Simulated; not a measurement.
# ScPt (CsCl type): a single-point run

Wanted: a converged single-point run for ScPt (CsCl type), and a check of what comes out. The structure is shown as the input types it.

Method: DFT PBE, scalar-relativistic, plane waves, PAW.

2 further runs of the same task are left out: 2 that didn't finish. Runs told in other sessions of the task aren't counted.

**1. The starting structure**

Symmetry: Pm-3m, No. 221, cubic system. The conventional cell has a = 3.305 Å, b = 3.305 Å, c = 3.305 Å, α = 90.00°, β = 90.00°, γ = 90.00°. Around Sc (site symmetry m-3m) lie 8 Pt at 2.86 Å. Pt (site symmetry m-3m) is surrounded by 8 Sc at 2.86 Å.

Coordinates:

```cif
data_structure
_symmetry_space_group_name_H-M 'P 1'
_symmetry_Int_Tables_number 1
_cell_length_a 3.3049
_cell_length_b 3.3049
_cell_length_c 3.3049
_cell_angle_alpha 90.000
_cell_angle_beta 90.000
_cell_angle_gamma 90.000
_cell_volume 36.10
loop_
_atom_site_label
_atom_site_type_symbol
_atom_site_fract_x
_atom_site_fract_y
_atom_site_fract_z
_atom_site_occupancy
Sc1 Sc 0.00000 0.00000 0.00000 1
Pt1 Pt 0.50000 0.50000 0.50000 1
```

**2. The calculation**

input.yaml reads:

```yaml
crystal:
  lattice:
    - [3.3048517927, 0.0, 0.0]
    - [0.0, 3.3048517927, 0.0]
    - [0.0, 0.0, 3.3048517927]
  atoms:
    - { symbol: Sc, position: [0.0, 0.0, 0.0] }
    - { symbol: Pt, position: [0.5, 0.5, 0.5] }
basis:
  ecutwfc: 420
  ecutrho_ratio: 4
kpoints:
  mp_grid: { grid: [10, 10, 10] }
  KSPACING: 400
hamiltonian:
  xc: pbe
scf:
  occupations: { method: gaussian, width: 0.05 }
  max_iter: 80
output:
  forces: true
  stress: true
```

Command:

```bash
dft run input.yaml --threads 2 --pin off --max-ram 2662MiB --backend cpu --events-out ev --progress --plain --runs-dir out
```

Log:

```text
Error: YAML parse error: error: line 14 column 3: unknown field `KSPACING`, expected one of mp_grid, list, band_path, initial_grid, further_shifts
  --> <input>:14:3
   |
12 | kpoints:
13 |   mp_grid: { grid: [10, 10, 10] }
14 |   KSPACING: 400
   |   ^ unknown field `KSPACING`, expected one of mp_grid, list, band_path, initial_grid, further_shifts
15 | hamiltonian:
16 |   xc: pbe
   |
```

Wall time 0.02 s (2 threads of Arm Neoverse V2, shared host); peak memory 0.021 GiB.

**3. Diagnosis**

The program refused the input before any cycle. It says: «line 14 column 3: unknown field `KSPACING`, expected one of mp_grid, list, band_path, initial_grid, further_shifts»

Look at the input: kpoints.KSPACING is 400. The key belongs to a different code's input format, or to another block.

Fix: delete kpoints.KSPACING.

**4. The mended run**

Other changes include scf.max_iter, output requests.

input.yaml: that of step 2 with these lines changed.

```diff
@@ -13,3 +13,2 @@
   mp_grid: { grid: [10, 10, 10] }
-  KSPACING: 400
 hamiltonian:
@@ -18,3 +17,2 @@
   occupations: { method: gaussian, width: 0.05 }
-  max_iter: 80
 output:
@@ -22 +20,2 @@
   stress: true
+  eigenvalues: true
```

Command:

```bash
dft run input.yaml --threads 2 --pin off --max-ram 2662MiB --backend cpu --events-out ev --progress --plain --runs-dir out
```

The main lines of its log:

```text
[...]
Basis set: ecut = 420 eV, 739 PW (Γ), exchange–correlation on 48×48×48 points (8 copies of the dense FFT grid, shifted against one another)
[...]
k-points: 56 of 1000
[...]
SCF iter   1: F=—  HF=-14661.243250 eV  |F-HF|=—  |Δ(HF+E_count)|=         —  Δρ=3.46e-3  dr2=4.88e-3  ethr=1.77e-3  ⟨swp⟩=4.2  Hψ=4180  notcnv=0
preconditioner: auto → none  [metal: Δε(μ)=0.039 eV  Ē_g=5.398 eV  σ=0.050 eV  W_gap=0.42  n_scr=6 (ndim 8)  ℏωp=22.3 eV  f_vac=0.000  D(μ)=1.67/eV (n_scr^D=18)  sad-step TF]
SCF iter   2: F=—  HF=-14661.243201 eV  |F-HF|=—  |Δ(HF+E_count)|=   4.99e-5  Δρ=1.89e-3  dr2=1.41e-3  ethr=1.68e-5  ⟨swp⟩=2.0  Hψ=1703  notcnv=0
[...]
SCF iter   5: F=-14661.242905 eV  HF=-14661.242905 eV  |F-HF|=7.00e-9  |Δ(HF+E_count)|=   3.98e-8  Δρ=5.86e-6  dr2=9.73e-9  ethr=1.15e-9  ⟨swp⟩=2.4  Hψ=1615  notcnv=0
SCF iter   6: F=-14661.242905 eV  HF=-14661.242905 eV  |F-HF|=1.09e-11  |Δ(HF+E_count)|=   2.49e-9  Δρ=7.11e-7  dr2=5.16e-11  ethr=3.35e-11  ⟨swp⟩=3.0  Hψ=3406  notcnv=0
[...]
SCF converged after 6 iterations
Free energy (F): -14661.242905 eV
[...]
E sigma→0 (E₀):  -14661.241822 eV
[...]
Fermi energy:    16.592417 eV
[...]
  P = ⅓ Tr σ = -0.0003 GPa (-0.003 kbar)
[...]
```

It took 0.85 s on 2 threads of Arm Neoverse V2, shared host; peak memory 0.33 GiB.

**5. Summary of results**

| quantity | value |
| --- | --- |
| first try | refused |
| cause | a key that the program doesn't have there |
| second try | converged, 6 SCF cycles |
| energy (zero set by the potentials) | -14661.2429 eV |
| pressure | 0.00 GPa |
| gap on the mesh | none (metal on this mesh) |
| largest force | 0.000 eV/Å |

With the input mended the run converges in 6 SCF cycles.
